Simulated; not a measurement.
# Numerical settings for Hs²⁺

Aim: see which numerical settings matter for the hassium ion Hs2+. Each run changes a setting or two against a run with the defaults. The defaults are a mesh step of 0.008 in ln r, a mesh end at 40 bohr or more, Anderson mixing 0.5 over 9 steps and a tight residual threshold, with the energy settled to 1e-9 hartree as well; every run has a cap on iterations.

Method: non-relativistic Kohn-Sham, TPSS, spin-polarised, spherical densities, point nucleus; open shells are filled with parallel spins first. Code: a radial shooting solver on a logarithmic mesh, Libxc functionals.

## (1) The system

- element: hassium (Z = 108)
- charge: +2
- electrons: 106
- configuration: [Rn] 5f14 6d5 7s1

Outer shells as boxes (Hund's rule):

Hs²⁺
```
[Rn] core
5f [↑↓][↑↓][↑↓][↑↓][↑↓][↑↓][↑↓]
6d [↑ ][↑ ][↑ ][↑ ][↑ ]
7s [↑ ]
```

In the logs a row gives level, spin channel, occupation and eigenvalue; Etot, Ekin, Encl (electron-nucleus), Eh (Hartree) and Exc are energies, all in hartree; err is the last residual, it the number of iterations.

## (2) Default settings

The run's settings:

```text
Z 108
configuration [Rn] 5f14 6d5 7s1
relativity non-relativistic
functional tpss,tpss
spin polarised
nucleus point
max_iterations 71
```

Run with:

```bash
python run_ks.py task.json out
```

All runs below come from this command, one after another.

What it wrote:

```text
1s      1   1.0000       -5153.40288623
2s      1   1.0000        -923.88055453
2p      1   3.0000        -898.45766830
3s      1   1.0000        -246.13160315
3p      1   3.0000        -233.27974155
3d      1   5.0000        -209.34230803
4s      1   1.0000         -68.29249587
4p      1   3.0000         -62.01975632
4d      1   5.0000         -50.26741408
4f      1   7.0000         -33.75409805
5s      1   1.0000         -16.49784198
5p      1   3.0000         -13.81148925
5d      1   5.0000          -8.96688350
5f      1   7.0000          -2.90507336
6s      1   1.0000          -3.06717114
6p      1   3.0000          -2.24176875
6d      1   5.0000          -0.98779905
7s      1   1.0000          -0.68874672
1s      2   1.0000       -5153.40280576
2s      2   1.0000        -923.87325475
2p      2   3.0000        -898.45221615
3s      2   1.0000        -246.12944588
3p      2   3.0000        -233.27761005
3d      2   5.0000        -209.33785010
4s      2   1.0000         -68.28954660
4p      2   3.0000         -62.01606729
4d      2   5.0000         -50.26205275
4f      2   7.0000         -33.74861986
5s      2   1.0000         -16.48873885
5p      2   3.0000         -13.80276734
5d      2   5.0000          -8.95735582
5f      2   7.0000          -2.88384913
6s      2   1.0000          -2.96789796
6p      2   3.0000          -2.12629977
6d      2   0.0000          -0.85561419
7s      2   0.0000          -0.60022514
Etot -37557.40144722507
Ekin 37551.086215456984
Encl -89000.17957251178
Eh 14456.820075924303
Exc -565.1281660945787
err 2.3251103774342002e-07
it 12
```

Run time: 0.3 s. Hardware: 1 thread of Arm Neoverse V1, shared host; peak memory 0.24 GiB.

Highest occupied level: 7s up at -18.742 eV.

Radial moments (bohr):

| level | occupation | energy (eV) | <r> | outermost maximum (interpolated) | 90 % within | nodes |
| --- | --- | --- | --- | --- | --- | --- |
| 6s down | 1 | -80.761 | 1.260 | 1.16 | 1.78 | 5 |
| 5f up | 7 | -79.051 | 0.7640 | 0.648 | 1.16 | 1 |
| 5f down | 7 | -78.474 | 0.7594 | 0.648 | 1.15 | 1 |
| 6p up | 3 | -61.002 | 1.392 | 1.25 | 1.99 | 4 |
| 6p down | 3 | -57.860 | 1.378 | 1.24 | 1.97 | 4 |
| 6d up | 5 | -26.879 | 1.812 | 1.52 | 2.69 | 3 |
| 6d down | 0 | -23.282 | 1.827 | 1.52 | 2.73 | 3 |
| 7s up | 1 | -18.742 | 3.017 | 2.74 | 4.29 | 6 |

The radial density on a logarithmic grid:

| r (bohr) | 4πr²ρ (e/bohr) |
| --- | --- |
| 0.000543 | 3.016 |
| 0.000871 | 7.223 |
| 0.00140 | 16.57 |
| 0.00224 | 35.52 |
| 0.00359 | 68.30 |
| 0.00575 | 110.7 |
| 0.00923 | 139.6 |
| 0.0148 | 134.9 |
| 0.0237 | 146.2 |
| 0.0383 | 203.0 |
| 0.0614 | 186.0 |
| 0.0985 | 206.8 |
| 0.158 | 159.2 |
| 0.253 | 162.3 |
| 0.406 | 65.13 |
| 0.651 | 63.44 |
| 1.04 | 22.04 |
| 1.67 | 8.904 |
| 2.68 | 1.693 |
| 4.33 | 0.1680 |

## (3) Mesh step in ln r 0.08

Settings, as their differences from step 2:

```diff
@@ -6,2 +6,3 @@
 nucleus point
+mesh_step 0.08
 max_iterations 71
```

What it wrote:

```text
6d      2   0.0000         -11.92839064
7s      2   0.0000          -4.78012177
Etot None
Ekin -2.5947962242467684e+244
Encl -5.506924778782994e+232
Eh None
Exc None
err None
it 2
```

Run time: 0.02 s. Hardware: 1 thread of Arm Neoverse V1, shared host; peak memory 0.24 GiB.

An occupied level is unbound or could not be solved, so this is no valid solution, whatever the residual; it is left out below.

## (4) Mesh step in ln r 0.2

Settings, as their differences from step 3:

```diff
@@ -6,3 +6,3 @@
 nucleus point
-mesh_step 0.08
+mesh_step 0.2
 max_iterations 71
```

What it wrote:

```text
6d      2   0.0000         -54.36027288
7s      2   0.0000         -19.46175960
Etot -4.407549571810165e+49
Ekin -8.81509914362033e+49
Encl -4.676382845259417e+27
Eh 4.407549571810165e+49
Exc -2.4454273516794002e+33
err 1.2715550825955728e+20
it 4
```

It took 0.01 s on 1 thread of Arm Neoverse V1, shared host; peak memory 0.24 GiB.

At least one occupied level has no bound solution here (a level that could not be solved has no row), so no value is taken from this run.

## (5) Mesh step in ln r 0.003

Settings, as their differences from step 4:

```diff
@@ -6,3 +6,3 @@
 nucleus point
-mesh_step 0.2
+mesh_step 0.003
 max_iterations 71
```

What it wrote:

```text
1s      1   1.0000       -5153.40288736
2s      1   1.0000        -923.88055609
2p      1   3.0000        -898.45766986
3s      1   1.0000        -246.13160476
3p      1   3.0000        -233.27974315
3d      1   5.0000        -209.34230961
4s      1   1.0000         -68.29249757
4p      1   3.0000         -62.01975802
4d      1   5.0000         -50.26741577
4f      1   7.0000         -33.75409973
5s      1   1.0000         -16.49784367
5p      1   3.0000         -13.81149093
5d      1   5.0000          -8.96688516
5f      1   7.0000          -2.90507492
6s      1   1.0000          -3.06717225
6p      1   3.0000          -2.24176978
6d      1   5.0000          -0.98779983
7s      1   1.0000          -0.68874794
1s      2   1.0000       -5153.40280690
2s      2   1.0000        -923.87325632
2p      2   3.0000        -898.45221772
3s      2   1.0000        -246.12944750
3p      2   3.0000        -233.27761166
3d      2   5.0000        -209.33785169
4s      2   1.0000         -68.28954832
4p      2   3.0000         -62.01606900
4d      2   5.0000         -50.26205446
4f      2   7.0000         -33.74862155
5s      2   1.0000         -16.48874057
5p      2   3.0000         -13.80276905
5d      2   5.0000          -8.95735751
5f      2   7.0000          -2.88385074
6s      2   1.0000          -2.96789919
6p      2   3.0000          -2.12630089
6d      2   0.0000          -0.85561432
7s      2   0.0000          -0.60023754
Etot -37557.40144800984
Ekin 37551.08628477804
Encl -89000.17979674578
Eh 14456.820233127193
Exc -565.128169169285
err 2.9360903493010158e-06
it 12
```

Wall time 0.77 s (1 thread of Arm Neoverse V1, shared host); peak memory 0.25 GiB.

Change of E against the default run: -0.0007848 mhartree.

## (6) Mesh end (bohr) 400

Settings, as their differences from step 5:

```diff
@@ -6,3 +6,3 @@
 nucleus point
-mesh_step 0.003
+mesh_end 400
 max_iterations 71
```

What it wrote:

```text
1s      1   1.0000       -5153.40288677
2s      1   1.0000        -923.88055526
2p      1   3.0000        -898.45766902
3s      1   1.0000        -246.13160390
3p      1   3.0000        -233.27974230
3d      1   5.0000        -209.34230877
4s      1   1.0000         -68.29249666
4p      1   3.0000         -62.01975711
4d      1   5.0000         -50.26741487
4f      1   7.0000         -33.75409883
5s      1   1.0000         -16.49784276
5p      1   3.0000         -13.81149003
5d      1   5.0000          -8.96688427
5f      1   7.0000          -2.90507409
6s      1   1.0000          -3.06717169
6p      1   3.0000          -2.24176927
6d      1   5.0000          -0.98779947
7s      1   1.0000          -0.68874822
1s      2   1.0000       -5153.40280630
2s      2   1.0000        -923.87325547
2p      2   3.0000        -898.45221688
3s      2   1.0000        -246.12944664
3p      2   3.0000        -233.27761080
3d      2   5.0000        -209.33785084
4s      2   1.0000         -68.28954740
4p      2   3.0000         -62.01606809
4d      2   5.0000         -50.26205354
4f      2   7.0000         -33.74862065
5s      2   1.0000         -16.48873965
5p      2   3.0000         -13.80276813
5d      2   5.0000          -8.95735661
5f      2   7.0000          -2.88384989
6s      2   1.0000          -2.96789858
6p      2   3.0000          -2.12630028
6d      2   0.0000          -0.85561109
7s      2   0.0000          -0.60018760
Etot -37557.401448291625
Ekin 37551.08624402283
Encl -89000.17965878136
Eh 14456.820133733861
Exc -565.1281672669558
err 1.1276113459070658e-06
it 12
```

Run time: 0.31 s. Hardware: 1 thread of Arm Neoverse V1, shared host; peak memory 0.25 GiB.

Change of E against the default run: -0.001067 mhartree.

## (7) Mesh end (bohr) 3

Settings, as their differences from step 6:

```diff
@@ -6,3 +6,3 @@
 nucleus point
-mesh_end 400
+mesh_end 3
 max_iterations 71
```

What it wrote:

```text
1s      1   1.0000       -5152.90591834
2s      1   1.0000        -923.39237551
2p      1   3.0000        -897.96747805
3s      1   1.0000        -245.65325253
3p      1   3.0000        -232.80085127
3d      1   5.0000        -208.86216730
4s      1   1.0000         -67.82093192
4p      1   3.0000         -61.54817819
4d      1   5.0000         -49.79566863
4f      1   7.0000         -33.28211919
5s      1   1.0000         -16.04216214
5p      1   3.0000         -13.35673190
5d      1   5.0000          -8.51509926
5f      1   7.0000          -2.46674397
6s      1   1.0000          -2.69505697
6p      1   3.0000          -1.87704819
6d      1   5.0000          -0.56607424
7s      1   1.0000           0.46667676
1s      2   1.0000       -5152.90469091
2s      2   1.0000        -923.38267207
2p      2   3.0000        -897.95998571
3s      2   1.0000        -245.64990600
3p      2   3.0000        -232.79749655
3d      2   5.0000        -208.85601234
4s      2   1.0000         -67.81645427
4p      2   3.0000         -61.54271843
4d      2   5.0000         -49.78809783
4f      2   7.0000         -33.27440235
5s      2   1.0000         -16.02946806
5p      2   3.0000         -13.34434455
5d      2   5.0000          -8.50122266
5f      2   7.0000          -2.43730872
6s      2   1.0000          -2.57595305
6p      2   3.0000          -1.74046170
6d      2   0.0000          -0.40613914
7s      2   0.0000           0.60110795
Etot -37555.56549622703
Ekin 37560.31374584816
Encl -89054.50803809999
Eh 14504.634727639925
Exc -566.0059316151223
err 3.525272065823626e-07
it 12
```

Run time: 0.24 s. Hardware: 1 thread of Arm Neoverse V1, shared host; peak memory 0.25 GiB.

An occupied level is unbound or could not be solved, so this is no valid solution, whatever the residual; it is left out below.

## (8) Residual threshold 0.1

Settings, as their differences from step 7:

```diff
@@ -6,3 +6,3 @@
 nucleus point
-mesh_end 3
+threshold 0.1
 max_iterations 71
```

What it wrote:

```text
1s      1   1.0000       -5153.40267017
2s      1   1.0000        -923.88032095
2p      1   3.0000        -898.45743230
3s      1   1.0000        -246.13137242
3p      1   3.0000        -233.27951147
3d      1   5.0000        -209.34207901
4s      1   1.0000         -68.29226343
4p      1   3.0000         -62.01952423
4d      1   5.0000         -50.26718227
4f      1   7.0000         -33.75386692
5s      1   1.0000         -16.49768112
5p      1   3.0000         -13.81133298
5d      1   5.0000          -8.96673795
5f      1   7.0000          -2.90495476
6s      1   1.0000          -3.06712970
6p      1   3.0000          -2.24173345
6d      1   5.0000          -0.98777671
7s      1   1.0000          -0.68873507
1s      2   1.0000       -5153.40258883
2s      2   1.0000        -923.87302060
2p      2   3.0000        -898.45197935
3s      2   1.0000        -246.12921503
3p      2   3.0000        -233.27737967
3d      2   5.0000        -209.33762063
4s      2   1.0000         -68.28931373
4p      2   3.0000         -62.01583465
4d      2   5.0000         -50.26182029
4f      2   7.0000         -33.74838816
5s      2   1.0000         -16.48857757
5p      2   3.0000         -13.80261048
5d      2   5.0000          -8.95720892
5f      2   7.0000          -2.88372628
6s      2   1.0000          -2.96784857
6p      2   3.0000          -2.12625931
6d      2   0.0000          -0.85559324
7s      2   0.0000          -0.60021797
Etot -37557.401447190234
Ekin 37551.06768003465
Encl -89000.13492456949
Eh 14456.793390033949
Exc -565.1275926893427
err 0.00047272374014797875
it 9
```

Wall time 0.26 s (1 thread of Arm Neoverse V1, shared host); peak memory 0.25 GiB.

Change of E against the default run: under 1e-4 mhartree.

[end of part 1 of 2]
